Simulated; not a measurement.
# RaGe2 (AlB2 type): from the first guess to the electronic structure, part 2 of 3

What volume does RaGe2 (AlB2 type) take, and is it a metal or an insulator at this level? The pressure is brought towards zero step by step, and the electronic structure follows. The start comes from a prototype table, not from a measured structure.

DFT PBE, scalar-relativistic, plane waves, PAW. The steps go on from the part before.

**5. Next volume: 34.267 Å³/atom, shape and atoms relaxed (PBE, 4×4×4 mesh)**

input.yaml reads:

```yaml
crystal:
  lattice:
    - [4.743814116, 0.0, 0.0]
    - [-2.371907058, 4.1082635353, 0.0]
    - [0.0, 0.0, 5.2748441888]
  atoms:
    - { symbol: Ra, position: [0.0, 0.0, 0.0] }
    - { symbol: Ge, position: [0.3333333333, 0.6666666667, 0.5] }
    - { symbol: Ge, position: [0.6666666667, 0.3333333333, 0.5] }
basis:
  ecutwfc: 600
  ecutrho_ratio: 5
kpoints:
  mp_grid: { grid: [4, 4, 4] }
hamiltonian:
  xc: pbe
scf:
  occupations: { method: gaussian, width: 0.05 }
output:
  forces: true
  stress: true
  eigenvalues: true
relax:
  f_tol: 0.04
  max_steps: 40
  cell: { stress_tol: 0.4, fix: [volume] }
```

On the command line:

```console
dft run input.yaml --threads 2 --pin off --max-ram 3072MiB --backend cpu --events-out ev --progress --plain --runs-dir out
```

Standard output:

```text
Warning: RAYON_NUM_THREADS=2 ignored (pool sized by the plan → 2); use --threads N
Engine: dft, x86_64-unknown-linux-gnu
Pseudopotentials: kind: paw
Pseudopotential: Ra, paw, valence charge 20, recommended cutoff 540 eV (normal), Ra.paw
Pseudopotential: Ge, paw, valence charge 14, recommended cutoff 420 eV (normal), Ge.paw
Functional definition: PBE
  parameter kappa = 0.804
  parameter beta = 0.06672455060314922
  exchange = pbe_x(kappa = kappa, mu = beta*pi^2/3)
  correlation = pbe_c(beta = beta)
Crystal: 3 atoms, lattice volume = 102.801 Å³
Basis set: ecut = 600 eV, 3465 PW (Γ), exchange–correlation on 90×90×96 points (8 copies of the dense FFT grid, shifted against one another)
Bands: 29, of which v1, the nominal top of the filled ones, is band 24 counted from 1 (23 counted from 0)
Symmetry: 24 space group operations
Space group: P6/mmm (ITA 191), of the structure as read, at distance tolerance 4.7e-5 Å
k-points: 12 of 64
Non-local potential: Ra, projectors of the file, l = 0: 3, l = 1: 3, l = 2: 3, l = 3: 3
Non-local potential: Ge, projectors of the file, l = 0: 2, l = 1: 2, l = 2: 3, l = 3: 1
PAW form: soft (Blöchl's): semilocal exchange-correlation on the pseudo side does not see the compensation charge
PAW one-centre angular grid: Ra, 590 points (default); XC on 64 Gauss nodes
PAW one-centre angular grid: Ge, 590 points (default); XC on 64 Gauss nodes
Initial density: superposition of atomic densities (chi_scale 0.1, normalization cell, long waves kept (reshape's long-wave potential 0.00 eV rms))
Initial wavefunctions: pseudopotential atomic-orbital guess
Functional: x = pbe(κ = 0.804, μ = 0.2195149727645171), c = pbe(β = 0.06672455060314922)
SCF iter   1: F=—  HF=-23951.286898 eV  |F-HF|=—  |Δ(HF+E_count)|=         —  Δρ=4.65e-2  dr2=5.77e0  ethr=3.10e-3  ⟨swp⟩=8.6  Hψ=1753  notcnv=0
preconditioner: auto → Resta (q_TF=auto, 2.403 Å⁻¹)  ε∞=2.7  [insulator: Δε(μ)=0.134 eV  Ē_g=17.040 eV  σ=0.050 eV  W_gap=0.92  n_scr=22 (ndim 8)  ℏωp=22.0 eV  f_vac=0.000  D(μ)=1.98/eV (n_scr^D=8)  ε∞_Penn≈2.7]
SCF iter   2: F=—  HF=-23949.479633 eV  |F-HF|=—  |Δ(HF+E_count)|=    1.81e0  Δρ=1.39e-2  dr2=3.48e-1  ethr=3.10e-3  ⟨swp⟩=3.8  Hψ=777  notcnv=0  defer=8
SCF iter   3: F=—  HF=-23949.328877 eV  |F-HF|=—  |Δ(HF+E_count)|=   1.51e-1  Δρ=7.62e-3  dr2=6.46e-2  ethr=7.25e-4  ⟨swp⟩=3.4  Hψ=720  notcnv=0  defer=8
SCF iter   4: F=—  HF=-23949.318091 eV  |F-HF|=—  |Δ(HF+E_count)|=   1.08e-2  Δρ=2.63e-3  dr2=8.88e-3  ethr=1.35e-4  ⟨swp⟩=3.3  Hψ=693  notcnv=0  defer=8
SCF iter   5: F=—  HF=-23949.320459 eV  |F-HF|=—  |Δ(HF+E_count)|=   2.37e-3  Δρ=6.18e-4  dr2=7.55e-4  ethr=1.85e-5  ⟨swp⟩=2.0  Hψ=567  notcnv=0  defer=8
SCF iter   6: F=—  HF=-23949.320570 eV  |F-HF|=—  |Δ(HF+E_count)|=   1.11e-4  Δρ=1.62e-4  dr2=3.45e-5  ethr=1.57e-6  ⟨swp⟩=2.1  Hψ=432  notcnv=0  defer=8
SCF iter   7: F=—  HF=-23949.320593 eV  |F-HF|=—  |Δ(HF+E_count)|=   2.22e-5  Δρ=4.26e-5  dr2=3.28e-6  ethr=7.19e-8  ⟨swp⟩=2.2  Hψ=595  notcnv=0  defer=8
SCF iter   8: F=-23949.320594 eV  HF=-23949.320594 eV  |F-HF|=1.65e-8  |Δ(HF+E_count)|=   1.72e-6  Δρ=6.30e-6  dr2=8.21e-8  ethr=2.08e-10  ⟨swp⟩=10.5  Hψ=2367  notcnv=0
SCF 1 converged in 8 iterations: F = -23949.320594 eV  dr2 = 8.21e-8
relax step   1: F+E_penalty+E_count = -23949.32059435 eV  Δ(F+E_penalty+E_count) = +0.000e0 eV  max|allowed force component| = 1.049e-16 eV/Å  Δτ_max = 0.0000 Å  P = -2.965 GPa  Ω = 102.801 Å³  fix = [volume]  reactions: volume -2.965 GPa  (8 SCF iters, dr2 threshold 1.00e-7 eV, accepted)
Initial density: handed on by an earlier stage of this run
Initial wavefunctions: pseudopotential atomic-orbital guess (no wavefunctions were taken with the density)
iter 1 solved again at ethr=1.64e-7 eV; its pass at ethr=3.10e-3 eV (dr2=7.87e-5 eV) is discarded
SCF iter   1: F=—  HF=-23949.320581 eV  |F-HF|=—  |Δ(HF+E_count)|=         —  Δρ=6.34e-6  dr2=8.11e-8  ethr=1.64e-7  ⟨swp⟩=3.5  Hψ=2565  notcnv=0
preconditioner: auto → Resta (q_TF=auto, 2.403 Å⁻¹)  ε∞=3.3  [insulator: Δε(μ)=0.280 eV  Ē_g=9.652 eV  σ=0.050 eV  W_gap=1.00  n_scr=22 (ndim 8)  ℏωp=14.6 eV  f_vac=0.000  D(μ)=0.00/eV (n_scr^D=0)  ε∞_Penn≈3.3]
SCF iter   2: F=—  HF=-23949.320594 eV  |F-HF|=—  |Δ(HF+E_count)|=   1.34e-5  Δρ=3.75e-6  dr2=3.18e-8  ethr=1.69e-10  ⟨swp⟩=3.1  Hψ=826  notcnv=0
SCF iter   3: F=—  HF=-23949.320594 eV  |F-HF|=—  |Δ(HF+E_count)|=   7.60e-9  Δρ=1.18e-6  dr2=1.93e-9  ethr=6.63e-11  ⟨swp⟩=2.0  Hψ=444  notcnv=0
SCF iter   4: F=-23949.320594 eV  HF=-23949.320594 eV  |F-HF|=5.09e-11  |Δ(HF+E_count)|=  1.38e-10  Δρ=4.35e-7  dr2=2.25e-10  ethr=4.00e-12  ⟨swp⟩=6.4  Hψ=1591  notcnv=0
SCF 2 converged in 4 iterations: F = -23949.320594 eV  dr2 = 2.25e-10
relax step   2: F+E_penalty+E_count = -23949.32059437 eV  Δ(F+E_penalty+E_count) = -2.627e-8 eV  max|allowed force component| = 9.252e-17 eV/Å  Δτ_max = 0.0000 Å  P = -2.965 GPa  Ω = 102.801 Å³  fix = [volume]  reactions: volume -2.965 GPa  stress off target by 1.17e-1 GPa on what of the cell is left free  SCF on the basis re-selected at this cell (its energy is not comparable with the rows above)  (4 SCF iters)
basis re-selected at this cell: Δ(F+E_penalty+E_count) = -2.627e-8 eV, ΔP = -0.000 GPa vs the last step (what re-selecting the basis moved, of the pressure what is left beyond the Pulay correction that the steps carried, after the strain that the cell walked since its last selection, with what the two solves' SCF thresholds leave and, on support functions, any second-order correction that the steps lacked; it is no measure of the basis error at this ecutwfc). This SCF's stress stands 1.17e-1 GPa from its target on what of the cell is left free (relax.cell.stress_tol is 4.00e-1 GPa) and its largest allowed force component is 9.25e-17 eV/Å (relax.f_tol is 4.00e-2 eV/Å): within both
SCF converged after 4 iterations
Free energy (F): -23949.320594 eV
Harris-Foulkes:  -23949.320594 eV  (|F-HF|=5.09e-11)
Internal energy: -23949.320592 eV  (E = F + TS)
E sigma→0 (E₀):  -23949.320593 eV
Entropy (-TS):   -0.000002 eV (-0.001 meV/atom)
Fermi energy:    8.330071 eV
--- Per-component energies (eV) ---
  E_band       = -886.757766
  E_kinetic    = 542.376896
  E_local      = -8056.180265  (includes V_loc(G=0)·N_el)
  E_nonlocal   = 1317.195192
  E_hartree    = 3335.317106
  E_xc         = -747.585831
  E_vxc        = -321.227238  (∫ρ·V_xc dr)
  E_paw        = -15463.464601  (= ΣΔE_a)
  E_vpaw       = -1039.556461  (= ΣTr[D̂ρ^β])
  E_aug_tail   = 0.000274  (compensation charges beyond the density's cutoff)
  E_ewald      = -4876.979364
  E_smearing   = -0.000002  (= −TS)
  E_closure    = 0.000000  (closes the sum)
  Σ components = -23949.320594   (vs F -23949.320594, Δ=0.00e0)
--- Forces (eV/Å), atoms counted from 1 ---
  atom   1  Ra     0.00000000     0.00000000     0.00000000
  atom   2  Ge     0.00000000     0.00000000     0.00000000
  atom   3  Ge     0.00000000    -0.00000000     0.00000000
  max |Σ_I F_I| component: 7.40e-17 eV/Å
--- Stress (GPa, compression-positive) ---
       -2.906171      -0.000000       0.000000
        0.000000      -2.906171       0.000000
        0.000000       0.000000      -3.082092
  P = ⅓ Tr σ = -2.9648 GPa (-29.648 kbar)
--- Band table (eV; the first three rows and the last of 12) ---
  k-point 0: bands = ["-55.5630", "-55.5630", "-55.5571", "-55.5555", "-55.5555", "-21.5228", "-15.7200", "-15.7200", "-15.6930", "-15.6809", "-15.6809", "-15.6633", "-15.6633", "-15.6352", "-15.6352", "-15.6121", "-3.2870", "-3.1455", "-3.1455", "-1.5220", "4.5991", "6.9685", "6.9685", "7.1550", "8.4755", "10.6949", "10.6949", "11.6824", "11.8233"]
[... 3 lines left out ...]
--- Relaxed structure (1 steps of the walk, 1 accepted, 1 SCFs on fresh bases) ---
  F+E_penalty+E_count = -23949.32059437 eV   max|allowed force component| = 9.252e-17 eV/Å   (the final SCF, on the basis selected at the relaxed cell)
  cell:  # Å, volume = 102.8006 Å³
    - [4.743814116007379, 0.0, 0.0]
    - [-2.3719070580036896, 4.108263535293609, 0.0]
    - [0.0, 0.0, 5.2748441888]
  atoms:
    - { symbol: Ra, position: [0.0, 0.0, 0.0] }
    - { symbol: Ge, position: [0.33333333333333326, 0.6666666666666665, 0.4999999999999999] }
    - { symbol: Ge, position: [0.6666666666666665, 0.33333333333333326, 0.4999999999999999] }
```

Run time: 2.8 s. Hardware: 2 threads of Intel Xeon 6975P-C (Granite Rapids), shared host; peak memory 0.68 GiB.

The steps of the relaxation:

| step | energy from step 1 (meV/atom) | largest force component (eV/Å) | pressure (GPa) | volume (Å³/atom) |
| --- | --- | --- | --- | --- |
| 1 | 0.0 | 0.000 | -2.96 | 34.267 |
| 2 | 0.0 | 0.000 | -2.96 | 34.267 |

Step 1 is the start. Step 2 repeats the geometry before it on a plane-wave basis chosen anew for the final cell, which leaves the energy as it was. The run keeps the 24 symmetry operations that it found, so it can't reach a distortion that breaks them.

Result: volume 34.267 Å³/atom, pressure -2.96 GPa, a metal on this mesh.

**6. Next volume: 32.554 Å³/atom, shape and atoms relaxed (PBE, 4×4×4 mesh)**

Changes to input.yaml since step 5:

```diff
@@ -2,5 +2,5 @@
   lattice:
-    - [4.743814116, 0.0, 0.0]
-    - [-2.371907058, 4.1082635353, 0.0]
-    - [0.0, 0.0, 5.2748441888]
+    - [4.6633949511, 0.0, 0.0]
+    - [-2.3316974755, 4.0386184955, 0.0]
+    - [0.0, 0.0, 5.1854227751]
   atoms:
```

On the command line:

```console
dft run input.yaml --threads 2 --pin off --max-ram 3072MiB --backend cpu --events-out ev --progress --plain --runs-dir out
```

Standard output:

```text
Warning: RAYON_NUM_THREADS=2 ignored (pool sized by the plan → 2); use --threads N
Engine: dft, x86_64-unknown-linux-gnu
Pseudopotentials: kind: paw
Pseudopotential: Ra, paw, valence charge 20, recommended cutoff 540 eV (normal), Ra.paw
Pseudopotential: Ge, paw, valence charge 14, recommended cutoff 420 eV (normal), Ge.paw
Functional definition: PBE
  parameter kappa = 0.804
  parameter beta = 0.06672455060314922
  exchange = pbe_x(kappa = kappa, mu = beta*pi^2/3)
  correlation = pbe_c(beta = beta)
Crystal: 3 atoms, lattice volume = 97.661 Å³
Basis set: ecut = 600 eV, 3261 PW (Γ), exchange–correlation on 90×90×96 points (8 copies of the dense FFT grid, shifted against one another)
Bands: 29, of which v1, the nominal top of the filled ones, is band 24 counted from 1 (23 counted from 0)
Symmetry: 24 space group operations
Space group: P6/mmm (ITA 191), of the structure as read, at distance tolerance 4.6e-5 Å
k-points: 12 of 64
Non-local potential: Ra, projectors of the file, l = 0: 3, l = 1: 3, l = 2: 3, l = 3: 3
Non-local potential: Ge, projectors of the file, l = 0: 2, l = 1: 2, l = 2: 3, l = 3: 1
PAW form: soft (Blöchl's): semilocal exchange-correlation on the pseudo side does not see the compensation charge
PAW one-centre angular grid: Ra, 590 points (default); XC on 64 Gauss nodes
PAW one-centre angular grid: Ge, 590 points (default); XC on 64 Gauss nodes
Initial density: superposition of atomic densities (chi_scale 0.1, normalization cell, long waves kept (reshape's long-wave potential 0.00 eV rms))
Initial wavefunctions: pseudopotential atomic-orbital guess
Functional: x = pbe(κ = 0.804, μ = 0.2195149727645171), c = pbe(β = 0.06672455060314922)
SCF iter   1: F=—  HF=-23951.388484 eV  |F-HF|=—  |Δ(HF+E_count)|=         —  Δρ=4.82e-2  dr2=5.87e0  ethr=3.10e-3  ⟨swp⟩=8.2  Hψ=1716  notcnv=0
preconditioner: auto → Resta (q_TF=auto, 2.424 Å⁻¹)  ε∞=2.7  [insulator: Δε(μ)=0.234 eV  Ē_g=17.143 eV  σ=0.050 eV  W_gap=0.92  n_scr=22 (ndim 8)  ℏωp=22.5 eV  f_vac=0.000  D(μ)=1.69/eV (n_scr^D=8)  ε∞_Penn≈2.7]
SCF iter   2: F=—  HF=-23949.559090 eV  |F-HF|=—  |Δ(HF+E_count)|=    1.83e0  Δρ=1.45e-2  dr2=3.58e-1  ethr=3.10e-3  ⟨swp⟩=3.9  Hψ=780  notcnv=0  defer=8
SCF iter   3: F=—  HF=-23949.403209 eV  |F-HF|=—  |Δ(HF+E_count)|=   1.56e-1  Δρ=7.94e-3  dr2=6.63e-2  ethr=7.46e-4  ⟨swp⟩=3.3  Hψ=713  notcnv=0  defer=8
SCF iter   4: F=—  HF=-23949.391451 eV  |F-HF|=—  |Δ(HF+E_count)|=   1.18e-2  Δρ=2.74e-3  dr2=9.03e-3  ethr=1.38e-4  ⟨swp⟩=3.0  Hψ=644  notcnv=0  defer=8
SCF iter   5: F=—  HF=-23949.393792 eV  |F-HF|=—  |Δ(HF+E_count)|=   2.34e-3  Δρ=6.62e-4  dr2=7.77e-4  ethr=1.88e-5  ⟨swp⟩=2.0  Hψ=579  notcnv=0  defer=8
SCF iter   6: F=—  HF=-23949.393902 eV  |F-HF|=—  |Δ(HF+E_count)|=   1.10e-4  Δρ=1.75e-4  dr2=3.30e-5  ethr=1.62e-6  ⟨swp⟩=2.2  Hψ=447  notcnv=0  defer=8
SCF iter   7: F=—  HF=-23949.393929 eV  |F-HF|=—  |Δ(HF+E_count)|=   2.65e-5  Δρ=4.55e-5  dr2=3.31e-6  ethr=6.88e-8  ⟨swp⟩=2.0  Hψ=636  notcnv=0  defer=8
SCF iter   8: F=—  HF=-23949.393931 eV  |F-HF|=—  |Δ(HF+E_count)|=   1.68e-6  Δρ=7.37e-6  dr2=1.12e-7  ethr=6.89e-9  ⟨swp⟩=2.0  Hψ=435  notcnv=0  defer=8
SCF iter   9: F=-23949.393931 eV  HF=-23949.393931 eV  |F-HF|=1.88e-9  |Δ(HF+E_count)|=   4.52e-9  Δρ=1.39e-6  dr2=4.61e-9  ethr=2.08e-10  ⟨swp⟩=10.8  Hψ=2064  notcnv=0
SCF 1 converged in 9 iterations: F = -23949.393931 eV  dr2 = 4.61e-9
relax step   1: F+E_penalty+E_count = -23949.39393057 eV  Δ(F+E_penalty+E_count) = +0.000e0 eV  max|allowed force component| = 3.022e-16 eV/Å  Δτ_max = 0.0000 Å  P = -1.543 GPa  Ω = 97.661 Å³  fix = [volume]  reactions: volume -1.543 GPa  (9 SCF iters, dr2 threshold 1.00e-7 eV, accepted)
Initial density: handed on by an earlier stage of this run
Initial wavefunctions: pseudopotential atomic-orbital guess (no wavefunctions were taken with the density)
iter 1 solved again at ethr=1.58e-7 eV; its pass at ethr=3.10e-3 eV (dr2=7.60e-5 eV) is discarded
SCF iter   1: F=—  HF=-23949.393911 eV  |F-HF|=—  |Δ(HF+E_count)|=         —  Δρ=1.86e-6  dr2=4.45e-9  ethr=1.58e-7  ⟨swp⟩=3.7  Hψ=2563  notcnv=0
eigensolver tolerance schedule: the retry pair's looser diagonalisation over-reported the residual by 17073.88 of it (diagonalisation noise at 6.82 of the residual, at the tolerance the schedule requests for it); recorded, not acted on — ethr = c·dr2/N_el stays at c = 1.0e-1
preconditioner: auto → Resta (q_TF=auto, 2.424 Å⁻¹)  ε∞=3.4  [insulator: Δε(μ)=0.299 eV  Ē_g=9.764 eV  σ=0.050 eV  W_gap=1.00  n_scr=22 (ndim 8)  ℏωp=15.0 eV  f_vac=0.000  D(μ)=0.00/eV (n_scr^D=0)  ε∞_Penn≈3.4]
SCF iter   2: F=—  HF=-23949.393931 eV  |F-HF|=—  |Δ(HF+E_count)|=   2.00e-5  Δρ=1.66e-6  dr2=2.86e-9  ethr=9.27e-12  ⟨swp⟩=4.0  Hψ=1010  notcnv=0
SCF iter   3: F=-23949.393931 eV  HF=-23949.393931 eV  |F-HF|=1.93e-10  |Δ(HF+E_count)|=  4.77e-10  Δρ=7.86e-7  dr2=9.51e-10  ethr=4.00e-12  ⟨swp⟩=6.6  Hψ=1626  notcnv=0
SCF 2 converged in 3 iterations: F = -23949.393931 eV  dr2 = 9.51e-10
relax step   2: F+E_penalty+E_count = -23949.39393057 eV  Δ(F+E_penalty+E_count) = -1.324e-9 eV  max|allowed force component| = 3.701e-16 eV/Å  Δτ_max = 0.0000 Å  P = -1.543 GPa  Ω = 97.661 Å³  fix = [volume]  reactions: volume -1.543 GPa  stress off target by 3.29e-1 GPa on what of the cell is left free  SCF on the basis re-selected at this cell (its energy is not comparable with the rows above)  (3 SCF iters)
basis re-selected at this cell: Δ(F+E_penalty+E_count) = -1.324e-9 eV, ΔP = -0.000 GPa vs the last step (what re-selecting the basis moved, of the pressure what is left beyond the Pulay correction that the steps carried, after the strain that the cell walked since its last selection, with what the two solves' SCF thresholds leave and, on support functions, any second-order correction that the steps lacked; it is no measure of the basis error at this ecutwfc). This SCF's stress stands 3.29e-1 GPa from its target on what of the cell is left free (relax.cell.stress_tol is 4.00e-1 GPa) and its largest allowed force component is 3.70e-16 eV/Å (relax.f_tol is 4.00e-2 eV/Å): within both
SCF converged after 3 iterations
Free energy (F): -23949.393931 eV
Harris-Foulkes:  -23949.393931 eV  (|F-HF|=1.93e-10)
Internal energy: -23949.393930 eV  (E = F + TS)
E sigma→0 (E₀):  -23949.393930 eV
Entropy (-TS):   -0.000000 eV (-0.000 meV/atom)
Fermi energy:    8.902089 eV
--- Per-component energies (eV) ---
  E_band       = -857.022200
  E_kinetic    = 544.091721
  E_local      = -7919.526237  (includes V_loc(G=0)·N_el)
  E_nonlocal   = 1317.777459
  E_hartree    = 3281.629457
  E_xc         = -748.454293
  E_vxc        = -322.421087  (∫ρ·V_xc dr)
  E_paw        = -15463.830566  (= ΣΔE_a)
  E_vpaw       = -1040.202458  (= ΣTr[D̂ρ^β])
  E_aug_tail   = 0.000271  (compensation charges beyond the density's cutoff)
  E_ewald      = -4961.081743
  E_smearing   = -0.000000  (= −TS)
  E_closure    = 0.000000  (closes the sum)
  Σ components = -23949.393931   (vs F -23949.393931, Δ=0.00e0)
--- Forces (eV/Å), atoms counted from 1 ---
  atom   1  Ra     0.00000000    -0.00000000     0.00000000
  atom   2  Ge    -0.00000000    -0.00000000    -0.00000000
  atom   3  Ge     0.00000000     0.00000000     0.00000000
  max |Σ_I F_I| component: 1.85e-16 eV/Å
--- Stress (GPa, compression-positive) ---
       -1.378936       0.000000      -0.000000
        0.000000      -1.378936       0.000000
       -0.000000       0.000000      -1.871945
  P = ⅓ Tr σ = -1.5433 GPa (-15.433 kbar)
--- Band table (eV; the first three rows and the last of 12) ---
  k-point 0: bands = ["-54.8296", "-54.8296", "-54.8234", "-54.8220", "-54.8220", "-20.8086", "-15.1368", "-15.1368", "-15.1100", "-15.0950", "-15.0950", "-15.0722", "-15.0722", "-15.0415", "-15.0415", "-15.0161", "-2.6168", "-2.4312", "-2.4312", "-1.1623", "5.3947", "7.4651", "7.4651", "7.7149", "9.0440", "11.3270", "11.3270", "12.4538", "12.5699"]
[... 3 lines left out ...]
--- Relaxed structure (1 steps of the walk, 1 accepted, 1 SCFs on fresh bases) ---
  F+E_penalty+E_count = -23949.39393057 eV   max|allowed force component| = 3.701e-16 eV/Å   (the final SCF, on the basis selected at the relaxed cell)
  cell:  # Å, volume = 97.6606 Å³
    - [4.663394951081126, -2.886753577592383e-11, 0.0]
    - [-2.331697475515563, 4.038618495530779, 0.0]
    - [0.0, 0.0, 5.1854227751]
  atoms:
    - { symbol: Ra, position: [0.0, 0.0, 0.0] }
    - { symbol: Ge, position: [0.3333333333333333, 0.6666666666666666, 0.5] }
    - { symbol: Ge, position: [0.6666666666666666, 0.3333333333333333, 0.5] }
```

Wall time 2.8 s (2 threads of Intel Xeon 6975P-C (Granite Rapids), shared host); peak memory 0.67 GiB.

Relaxation path:

| step | energy from step 1 (meV/atom) | largest force component (eV/Å) | pressure (GPa) | volume (Å³/atom) |
| --- | --- | --- | --- | --- |
| 1 | 0.0 | 0.000 | -1.54 | 32.554 |
| 2 | 0.0 | 0.000 | -1.54 | 32.554 |

Step 1 is the start. Step 2 repeats the geometry before it on a plane-wave basis chosen anew for the final cell, which leaves the energy as it was. The run keeps the 24 symmetry operations that it found, so it can't reach a distortion that breaks them.

In short: volume 32.554 Å³/atom, pressure -1.54 GPa, metallic.

**7. Stepping to 31.125 Å³/atom, shape and atoms relaxed (PBE, 4×4×4 mesh)**

Changes to input.yaml since step 6:

```diff
@@ -2,5 +2,5 @@
   lattice:
-    - [4.6633949511, 0.0, 0.0]
-    - [-2.3316974755, 4.0386184955, 0.0]
-    - [0.0, 0.0, 5.1854227751]
+    - [4.5941583643, 0.0, 0.0]
+    - [-2.2970791821, 3.9786578525, 0.0]
+    - [0.0, 0.0, 5.1084357351]
   atoms:
```

On the command line:

```console
dft run input.yaml --threads 2 --pin off --max-ram 3072MiB --backend cpu --events-out ev --progress --plain --runs-dir out
```

Standard output, cut to the lines that bear on the results:

```text
Warning: RAYON_NUM_THREADS=2 ignored (pool sized by the plan → 2); use --threads N
[...]
Pseudopotentials: kind: paw
Pseudopotential: Ra, paw, valence charge 20, recommended cutoff 540 eV (normal), Ra.paw
Pseudopotential: Ge, paw, valence charge 14, recommended cutoff 420 eV (normal), Ge.paw
Functional definition: PBE
[...]
Crystal: 3 atoms, lattice volume = 93.375 Å³
[...]
  cell:  # Å, volume = 93.3750 Å³
    - [4.611794955879227, -2.8978317895144842e-11, -6.501022904083024e-35]
    - [-2.3058974779145176, 3.993931588850834, 3.2505114520061357e-35]
    - [-7.228757714570074e-35, 0.0, 5.069438718758967]
  atoms:
    - { symbol: Ra, position: [3.937337171959577e-36, -1.075700520000326e-35, -1.1519741553659816e-35] }
    - { symbol: Ge, position: [0.33333333333333326, 0.6666666666666664, 0.4999999999999999] }
    - { symbol: Ge, position: [0.6666666666666665, 0.33333333333333326, 0.4999999999999999] }
```

Wall time 3.7 s (2 threads of Intel Xeon 6975P-C (Granite Rapids), shared host); peak memory 0.64 GiB.

How the relaxation went:

| step | energy from step 1 (meV/atom) | largest force component (eV/Å) | pressure (GPa) | volume (Å³/atom) |
| --- | --- | --- | --- | --- |
| 1 | 0.0 | 0.000 | -0.03 | 31.125 |
| 2 | -0.6 | 0.000 | -0.06 | 31.125 |
| 3 | -0.6 | 0.000 | -0.06 | 31.125 |

Step 1 is the start. Step 3 repeats the geometry before it on a plane-wave basis chosen anew for the final cell, which leaves the energy as it was.

This gives: volume 31.125 Å³/atom, pressure -0.06 GPa, a metal on this mesh.

[end of part 2 of 3]
